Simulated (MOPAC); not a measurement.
**A MOPAC job on doublet C4HIO3**

Wanted: a geometry optimisation of C4HIO3.

The calculation is run with MOPAC 23.2.5.

4 further runs of the same task are left out: 2 that didn't finish, 2 set aside as unsound or not needed.

### Step 1. Starting point

C4HIO3: 9 atoms, total charge 0, spin state doublet. SMILES of the parent species: `O=C1C=C(I)C(=O)O1`. The coordinates come from a PBE0-D4/def2-TZVP relaxation. That shape belongs to the parent species and isn't relaxed for this state. The run starts from this shape.

Bond lengths: O1–C2 1.186 Å, C2–C3 1.477 Å, C3–C4 1.331 Å, C4–I5 2.040 Å, C4–C6 1.496 Å, C6–O7 1.184 Å, C2–O8 1.384 Å, C6–O8 1.371 Å, C3–H9 1.079 Å. Some angles: O1–C2–C3 129.8°, O1–C2–O8 122.2°, C3–C2–O8 108.0°, C2–C3–C4 107.6°, C3–C4–I5 130.5°, C3–C4–C6 108.1°, I5–C4–C6 121.3°, C4–C6–O7 129.4°, C4–C6–O8 107.2°, O7–C6–O8 123.4°.

### Step 2. The job

Contents of mol.mop:

```
RM1 CYCLES=30 UHF EPS=20.5 BFGS DOUBLET GNORM=0.05 ITRY=87 AUX(PRECISION=9) THREADS=1
C4HIO3

O     0.000000  0    0.000000  0    0.000000  0   0   0   0
C     1.185935  1    0.000000  0    0.000000  0   1   0   0
C     1.476807  1  129.799270  1    0.000000  0   2   1   0
C     1.330658  1  107.622440  1 -179.997730  1   3   2   1
I     2.040037  1  130.525670  1 -179.994350  1   4   3   2
C     1.495615  1  108.140310  1    0.014120  1   4   3   2
O     1.184103  1  129.443000  1  179.991220  1   6   4   3
O     1.371314  1  123.361380  1  179.991870  1   6   7   4
H     1.079078  1  129.884040  1 -179.994540  1   3   4   6
```

Launch:

```sh
mopac mol.mop
```

mol.out:

```text
MOPAC v23.2.5
RM1 CALCULATION RESULTS

 *  RM1        - The RM1 Hamiltonian to be used
 *  DOUBLET    - SPIN STATE DEFINED AS A DOUBLET
 *  UHF        - UNRESTRICTED HARTREE-FOCK CALCULATION
 *  EPS=20.5   - USE COSMO IMPLICIT SOLVATION MODEL
 *  BFGS       - USE THE BFGS GEOMETRY OPTIMIZER
 *  THREADS=1  - MULTI-THREADING NOT USED
 *  CYCLES=    - DO A MAXIMUM OF 30 STEPS
 *  GNORM      - EXIT WHEN GRADIENT NORM DROPS BELOW 0.050
 *  ITRY=      - DO A MAXIMUM OF    87 ITERATIONS FOR SCF
 *  AUX        - OUTPUT AUXILIARY INFORMATION
RM1 CYCLES=30 UHF EPS=20.5 BFGS DOUBLET GNORM=0.05 ITRY=87 AUX(PRECISION=9) THREADS=1
 C4HIO3

  ATOM    CHEMICAL      BOND LENGTH      BOND ANGLE     TWIST ANGLE
 NUMBER    SYMBOL       (ANGSTROMS)      (DEGREES)       (DEGREES)
   (I)                     NA:I           NB:NA:I       NC:NB:NA:I       NA    NB    NC
     1       O          0.00000000       0.0000000       0.0000000        0     0     0
     2       C          1.18593500  *    0.0000000       0.0000000        1     0     0
     3       C          1.47680700  *  129.7992700  *    0.0000000        2     1     0
     4       C          1.33065800  *  107.6224400  * -179.9977300  *     3     2     1
     5       I          2.04003700  *  130.5256700  * -179.9943500  *     4     3     2
     6       C          1.49561500  *  108.1403100  *    0.0141200  *     4     3     2
     7       O          1.18410300  *  129.4430000  *  179.9912200  *     6     4     3
     8       O          1.37131400  *  123.3613800  *  179.9918700  *     6     7     4
     9       H          1.07907800  *  129.8840400  * -179.9945400  *     3     4     6

          CARTESIAN COORDINATES

    NO.       ATOM           X           Y           Z

     1         O          0.0000      0.0000      0.0000
     2         C          1.1859      0.0000      0.0000
     3         C          2.1312      1.1346      0.0000
     4         C          3.3635      0.6323     -0.0001
     5         I          5.1763      1.5679      0.0001
     6         C          3.2582     -0.8596     -0.0004
     7         O          4.1174     -1.6743     -0.0007
     8         O          1.9229     -1.1718     -0.0006
     9         H          1.8030      2.1626      0.0002

           Empirical Formula: C4 H O3 I  =     9 atoms

      MOLECULAR POINT GROUP   :   Cs

          DOUBLET SPECIFIED WITH EVEN NUMBER OF ELECTRONS, CORRECT FAULT

 *                                                                            *
 *     Error and normal termination messages reported in this calculation     *
 *                                                                            *
 * DOUBLET SPECIFIED WITH EVEN NUMBER OF ELECTRONS, CORRECT FAULT             *
 * JOB ENDED NORMALLY                                                         *
 *                                                                            *

 TOTAL JOB TIME:             0.00 SECONDS

 == MOPAC DONE ==
```

Run time: 0.02 s. Hardware: 1 thread of Arm Neoverse N1, shared host.

### Step 3. Diagnosis

The program refused the input.

Cause: the spin state typed doesn't suit the molecule.
